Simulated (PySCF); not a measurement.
**GeH3F (fluorogermane): levels of theory compared**

We compute a comparison of 6 runs (B3LYP/aug-cc-pVDZ, BLYP/aug-cc-pVDZ, CAM-B3LYP/aug-cc-pVDZ, revPBE/aug-cc-pVDZ, wB97M-V/aug-cc-pVDZ, SCS-MP2/aug-cc-pVDZ) of GeH3F (fluorogermane). Input form: a Python script.

The results are computed with PySCF 2.14.0.

5 further runs of the same task are left out: 2 that didn't finish, 3 set aside as unsound or not needed. Runs told in other sessions of the task aren't counted.

## Step 1: The molecule

The species is GeH3F (5 atoms), meant as a singlet with charge 0. SMILES: `[F][GeH3]`. The shape is that of a PBE0-D4/def2-TZVP optimisation.

Bond lengths: F1–Ge2 1.742 Å, Ge2–H3 1.533 Å, Ge2–H4 1.533 Å, Ge2–H5 1.533 Å. Angles: F1–Ge2–H3 106.2°, F1–Ge2–H4 106.2°, F1–Ge2–H5 106.3°, H3–Ge2–H4 112.5°, H3–Ge2–H5 112.5°, H4–Ge2–H5 112.5°.

## Step 2: The energy at B3LYP/aug-cc-pVDZ (run 1)

File input.py:

```python
from pyscf import gto, dft

mol = gto.M(
    atom='''
F     -1.977598     0.896297     2.196240
Ge     0.128879    -0.078613    -0.137572
H      2.515225    -0.967540     1.244574
H     -1.186370    -2.226097    -1.570740
H      0.614350     2.236680    -1.810547
''',
    max_memory=1860,
    verbose=3,
    unit='bohr',
    basis='aug-cc-pvdz',
    charge=0,
)

mf = dft.RKS(mol)
mf.xc = 'b3lyp'
mf.conv_tol = 1e-10
mf.grids.level = 5
mf.kernel()
if not mf.converged:
    mf = mf.newton().run(mf.mo_coeff, mf.mo_occ)

e_tot = mf.e_tot
print('E = %.10f Eh' % e_tot)
```

Command:

```bash
$ OMP_NUM_THREADS=1 python input.py
```

What it wrote:

```text
converged SCF energy = -2178.69965994143
E = -2178.6996599414 Eh
```

It took 11 s on 1 thread of Arm Neoverse V1, shared host; peak memory 0.43 GiB.

## Step 3: The energy at BLYP/aug-cc-pVDZ (run 2)

File input.py:

```python
from pyscf import gto, dft

system = gto.Mole()
system.atom = '''
F     -1.977598     0.896297     2.196240
Ge     0.128879    -0.078613    -0.137572
H      2.515225    -0.967540     1.244574
H     -1.186370    -2.226097    -1.570740
H      0.614350     2.236680    -1.810547
'''
system.basis = 'aug-cc-pvdz'
system.max_memory = 1860
system.unit = 'bohr'
system.verbose = 3
system.build()

ks = dft.RKS(system)
ks.xc = 'blyp'
ks.conv_tol = 1e-10
ks.grids.level = 5
ks.kernel()
if not ks.converged:
    ks = ks.newton().run(ks.mo_coeff, ks.mo_occ)

energy = ks.e_tot
print('E = %.10f Eh' % energy)
```

Command:

```bash
$ OMP_NUM_THREADS=1 python input.py
```

What it wrote:

```text
converged SCF energy = -2178.68744444415
E = -2178.6874444441 Eh
```

It took 11 s on 1 thread of Arm Neoverse V1, shared host; peak memory 0.42 GiB.

Runs 3 to 4 aren't shown in full; the table further down has their settings and results.

## Step 4: A single-point energy at wB97M-V/aug-cc-pVDZ (run 5)

File run.py:

```python
from pyscf import gto, dft

mol = gto.Mole()
mol.atom = '''
F     -1.046500     0.474300     1.162200
Ge     0.068200    -0.041600    -0.072800
H      1.331000    -0.512000     0.658600
H     -0.627800    -1.178000    -0.831200
H      0.325100     1.183600    -0.958100
'''
mol.verbose = 3
mol.basis = 'aug-cc-pvdz'
mol.charge = 0
mol.max_memory = 1860
mol.spin = 0
mol.build()

myscf = dft.RKS(mol)
myscf.xc = 'wb97m-v'
myscf.conv_tol = 1e-10
myscf.nlcgrids.level = 1
myscf.grids.level = 5
myscf.kernel()
if not myscf.converged:
    myscf = myscf.newton().run(myscf.mo_coeff, myscf.mo_occ)

e_final = myscf.e_tot
print(f'total energy: {e_final:.8f} hartree')
```

Command:

```bash
$ OMP_NUM_THREADS=1 python run.py
```

What it wrote:

```text
converged SCF energy = -2178.4977872213
total energy: -2178.49778722 hartree
```

Run time: 45 s. Hardware: 1 thread of Arm Neoverse V1, shared host; peak memory 0.44 GiB.

## Step 5: A single-point energy at SCS-MP2/aug-cc-pVDZ (run 6)

File job.py:

```python
from pyscf import gto, scf, mp

mol = gto.M(
    atom='''
F   -1.046500   0.474300   1.162200
Ge   0.068200  -0.041600  -0.072800
H    1.331000  -0.512000   0.658600
H   -0.627800  -1.178000  -0.831200
H    0.325100   1.183600  -0.958100
''',
    max_memory=1860,
    basis='aug-cc-pvdz',
    verbose=3,
)

calc0 = scf.RHF(mol)
calc0.conv_tol = 1e-10
calc0.kernel()
if not calc0.converged:
    calc0 = calc0.newton().run(calc0.mo_coeff, calc0.mo_occ)

pt = mp.MP2(calc0, frozen=10).run()
etot = calc0.e_tot + 1.2 * pt.e_corr_os + pt.e_corr_ss / 3
print('E = %.10f Eh' % etot)
```

Command:

```bash
$ OMP_NUM_THREADS=1 python job.py
```

What it wrote:

```text
converged SCF energy = -2176.55824741005
E(RMP2) = -2176.89885235223  E_corr = -0.340604942174674
E(SCS-RMP2) = -2176.89575745468  E_corr = -0.337510044623206
E = -2176.8957574547 Eh
```

Run time: 2.1 s. Hardware: 1 thread of Arm Neoverse V1, shared host; peak memory 0.19 GiB.

## Step 6: The series

| run | level | nlc grid | integration grid | energy (Eh) | dipole moment (D) of the reference | HOMO energy (eV) | LUMO energy (eV) | wall time |
| --- | --- | --- | --- | --- | --- | --- | --- | --- |
| 1 | B3LYP/aug-cc-pVDZ | – | 5 | -2178.699660 | 2.21 | -9.49 | -0.85 | 11 s |
| 2 | BLYP/aug-cc-pVDZ | – | 5 | -2178.687444 | 2.09 | -8.11 | -1.31 | 11 s |
| 3 | CAM-B3LYP/aug-cc-pVDZ | – | 5 | -2178.746735 | 2.28 | -11.13 | 0.12 | 18 s |
| 4 | revPBE/aug-cc-pVDZ | – | 5 | -2178.452946 | 2.05 | -8.15 | -1.27 | 11 s |
| 5 | wB97M-V/aug-cc-pVDZ | 1 | 5 | -2178.497787 | 2.25 | -11.97 | 0.45 | 45 s |
| 6 | SCS-MP2/aug-cc-pVDZ | – | – | -2176.895757 | 2.43 | -13.23 | 1.01 | 2.1 s |

## Step 7: What came out

| quantity | value |
| --- | --- |
| run 6: total energy | -2176.89576 Eh |
| run 6: dipole moment (Hartree–Fock density) | 2.43 D |
| run 6: HOMO energy (Hartree–Fock orbitals) | -13.23 eV |
| run 6: LUMO energy (Hartree–Fock orbitals) | 1.01 eV |
| run 6: HOMO–LUMO gap (Hartree–Fock orbitals) | 14.24 eV |
| run 6: correlation energy (10 core orbitals frozen) | -337.5 mEh |

Over runs 1, 2, 3, 4, 5 the dipole moment (its size) runs from 2.05 D (revPBE/aug-cc-pVDZ) to 2.28 D (CAM-B3LYP/aug-cc-pVDZ). Over runs 1, 2, 3, 4, 5 the HOMO–LUMO gap runs from 6.80 eV (BLYP/aug-cc-pVDZ) to 12.42 eV (wB97M-V/aug-cc-pVDZ). Totals of different functionals can't be ranked against each other. All runs together took 98 s, the longest 45 s.
